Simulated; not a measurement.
**HF/3-21G run of CH5BN2 (SMILES B1NCN1)**

Aim: the electronic atomisation energy of CH5BN2 at HF/3-21G, from 5 runs. 

The calculation is run with an electronic-structure code.

49 further runs of the same task are left out: 49 set aside as unsound or not needed. Runs told in other sessions of the task aren't counted.

## Step 1: The molecule

CH5BN2: 9 atoms, total charge 0, spin state singlet. SMILES: `B1NCN1`. The coordinates come from a PBE0-D4/def2-TZVP relaxation.

Bond lengths: B1–N2 1.430 Å, N2–C3 1.458 Å, B1–N4 1.430 Å, C3–N4 1.458 Å, B1–H5 1.191 Å, N2–H6 1.003 Å, C3–H7 1.097 Å, C3–H8 1.097 Å, N4–H9 1.003 Å. Some angles: B1–N2–C3 88.7°, N2–B1–N4 92.5°, N2–C3–N4 90.2°, B1–N4–C3 88.7°, B1–N2–H6 135.4°, C3–N2–H6 124.3°, N2–B1–H5 133.7°, N4–B1–H5 133.8°, N2–C3–H7 113.7°, N2–C3–H8 114.4°.

## Step 2: The energy at HF/3-21G

Input file job.yaml:

```yaml
crystal:
  periodic: [false, false, false]
  atoms:
    - {symbol: B, position_ang: [-0.538100, 0.903800, -0.424200]}
    - {symbol: "N", position_ang: [0.763900, 0.350100, -0.630900]}
    - {symbol: C, position_ang: [0.430100, -0.702400, 0.322000]}
    - {symbol: N, position_ang: [-0.891500, -0.116200, 0.513500]}
    - {symbol: H, position_ang: [-1.109600, 1.851900, -0.864600]}
    - {symbol: H, position_ang: [1.686500, 0.722000, -0.761500]}
    - {symbol: H, position_ang: [0.420000, -1.707100, -0.117100]}
    - {symbol: H, position_ang: [1.046900, -0.704100, 1.228600]}
    - {symbol: H, position_ang: [-1.719800, -0.644400, 0.717000]}
basis:
  gaussian: {orbitals: 3-21G.json}
hamiltonian: {xc: hf}
accuracy: high
output: {orbitals: {seedname: orbitals}}
```

The basis set 3-21G is read from a file made from the Basis Set Exchange's data (not shown).

Launch:

```bash
$ dft run job.yaml --threads 1 --pin off --max-ram 3480MiB --events-out events.jsonl --progress --plain --runs-dir runs
```

The program printed:

```text
Warning: RAYON_NUM_THREADS=1 ignored (pool sized by the plan → 1); use --threads N
Functional definition: HF
  name "HF"
  exchange = exact_x
  correlation = 0
1195 factors; integrals over basis functions are off by at most 3.1e-9 eV
mean field evaluation 1: about -4716.7599 eV, gradient 2.9e1 eV
mean field evaluation 2: about -4716.7560 eV, gradient 2.9e1 eV
mean field evaluation 4: about -4718.6697 eV, gradient 2.5e0 eV
mean field evaluation 8: about -4718.6874 eV, gradient 4.0e-4 eV
mean field -4718.68744338 eV, -173.4085651030 hartree, gradient 9.4e-9 eV, S^2 0.000000; 0 other end points of the search recorded, 0 dependent functions left out
reference -4718.68744338 eV, -173.4085651030 hartree; 15, 15 occupied and 31, 31 virtual orbitals, 1195 factors
Total energy: -4718.68744338 eV, -173.4085651030 hartree
```

Wall time 0.89 s (1 thread of Arm Neoverse N1, shared host); peak memory 0.097 GiB.

## Step 3: The B atom

Input file in.yaml:

```yaml
crystal:
  periodic: [false, false, false]
  atoms:
    - {symbol: B, position_ang: [0.000000, 0.000000, 0.000000]}
basis:
  gaussian: {orbitals: 3-21G.json}
accuracy: high
magnetization: {spin_polarized: true, initial_magnetization: 1}
hamiltonian: {xc: hf}
```

The basis set 3-21G is read from a file made from the Basis Set Exchange's data (not shown).

Run the same way, it converges to -24.38976 Eh (log not shown).

## Step 4: The C atom

Input file in.yaml:

```yaml
basis:
  gaussian: {orbitals: 3-21G.json}
crystal:
  periodic: [false, false, false]
  atoms:
    - {symbol: C, position_ang: [0.000000, 0.000000, 0.000000]}
magnetization: {spin_polarized: true, initial_magnetization: 2}
hamiltonian: {xc: hf}
accuracy: high
```

The basis set 3-21G is read from a file made from the Basis Set Exchange's data (not shown).

Run the same way, it converges to -37.48107 Eh (log not shown).

## Step 5: The H atom, same level

Input file in.yaml:

```yaml
crystal:
  periodic: [false, false, false]
  atoms:
    - {symbol: H, position_ang: [0.000000, 0.000000, 0.000000]}
basis:
  gaussian:
    orbitals: 3-21G.json
magnetization:
  spin_polarized: true
  initial_magnetization: 1
hamiltonian:
  xc: hf
accuracy: high
```

The basis set 3-21G is read from a file made from the Basis Set Exchange's data (not shown).

Launch:

```bash
$ dft run in.yaml --threads 1 --pin off --max-ram 3480MiB --events-out events.jsonl --progress --plain --runs-dir runs
```

The program printed:

```text
Warning: RAYON_NUM_THREADS=1 ignored (pool sized by the plan → 1); use --threads N
Functional definition: HF
  name "HF"
  exchange = exact_x
  correlation = 0
3 factors; integrals over basis functions are off by at most 1.3e-8 eV
mean field evaluation 1: about -13.4868 eV, gradient 1.3e0 eV
mean field evaluation 2: about -13.4868 eV, gradient 1.3e0 eV
mean field evaluation 4: about -13.5023 eV, gradient 2.1e-5 eV
mean field evaluation 8: about -13.5023 eV, gradient 1.0e-12 eV
mean field -13.50225274 eV, -0.4961986360 hartree, gradient 4.5e-8 eV, S^2 0.750000; 0 other end points of the search recorded, 0 dependent functions left out
reference -13.50225274 eV, -0.4961986360 hartree; 1, 0 occupied and 1, 2 virtual orbitals, 3 factors
Total energy: -13.50225274 eV, -0.4961986360 hartree
```

It took 0.04 s on 1 thread of Arm Neoverse N1, shared host.

## Step 6: The N atom at the same level

Input file input.yaml:

```yaml
crystal:
  periodic: [false, false, false]
  atoms:
    - symbol: "N"
      position_ang: [0.000000, 0.000000, 0.000000]
basis:
  gaussian: {orbitals: 3-21G.json}
magnetization: {spin_polarized: true, initial_magnetization: 3}
hamiltonian: {xc: hf}
accuracy: high
```

The basis set 3-21G is read from a file made from the Basis Set Exchange's data (not shown).

Run the same way, it converges to -54.10539 Eh (log not shown).

## Step 7: What came out

Level: HF/3-21G.

| quantity | value |
| --- | --- |
| molecule: total energy | -173.40857 Eh |
| molecule: HOMO energy | -10.15 eV |
| molecule: LUMO energy | 5.53 eV |
| molecule: HOMO–LUMO gap | 15.68 eV |
| B atom: total energy | -24.38976 Eh |
| B atom: ⟨S²⟩ | 0.750 |
| C atom: total energy | -37.48107 Eh |
| C atom: ⟨S²⟩ | 2.001 |
| H atom: total energy | -0.49620 Eh |
| H atom: ⟨S²⟩ | 0.750 |
| N atom: total energy | -54.10539 Eh |
| N atom: ⟨S²⟩ | 3.752 |
| electronic atomisation energy | 23.020 eV |

What this shows: Taking the molecule apart into free atoms costs 23.02 eV (531 kcal/mol), before zero-point energy and without spin-orbit coupling. Hartree–Fock lacks the correlation of the bonding pairs, which as a rule makes this value much too low; in minimal bases other errors can mask that. The basis has no polarisation functions, which makes bonds too weak.
